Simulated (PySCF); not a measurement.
# C5H6F2: the cost of one run

Programs: PySCF 2.14.0, with density-fitted response routines of our own. Each step states its level of theory. These are calculated values for one molecule in the gas phase, unless marked as measured. Atoms count from 0, in the outputs and in this text.

## 1. The molecule as given

13 atoms, charge 0, multiplicity 1; geometry from: GFN2-xTB. The atoms were then displaced at random by about 0.01 Å, so the start is not that level's minimum.

Bonds of the start (Å): F0–C1 1.37, C1–C2 1.50, C2–C3 1.46, C3–C4 1.49, C4–C5 1.47, C5–F6 1.37, C4–C2 1.49, C5–C2 1.48, C1–H7 1.09, C1–H8 1.09, C3–H9 1.10, C3–H10 1.11, C4–H11 1.08, C5–H12 1.08.

## 2. Relaxing the molecule at PBE0-D3(BJ)/def2-SVP

Job settings and geometry (Å):

```
{"job": {"xc": "PBE0", "basis": "def2-SVP", "d3": "d3bj", "grid": 1, "shake": 0.01, "kind": "geom"}, "charge": 0, "multiplicity": 1}
F      2.199700     0.834000    -0.002300
C      1.537300    -0.225070     0.568330
C      0.133230    -0.353860     0.053360
C     -1.133950    -0.398900     0.774710
C     -0.940700     0.612760    -0.301820
C     -0.414190    -0.316110    -1.317430
F     -1.184700    -1.362320    -1.744940
H      1.560670    -0.042920     1.647630
H      2.148240    -1.095510     0.348050
H     -1.193040    -0.054120     1.812810
H     -1.842210    -1.233650     0.588710
H     -1.019420     1.684910    -0.282020
H      0.154890     0.053710    -2.155420
```

Launch:

```
> OMP_NUM_THREADS=1 python probes_run.py task.json out
```

One launch serves the whole session: the jobs run in the order shown.

**Question.** How long does this first job take on 1 thread of Arm Neoverse V2, shared host, and how much memory does it need?

About 53 s, with a peak of 0.51 GiB.
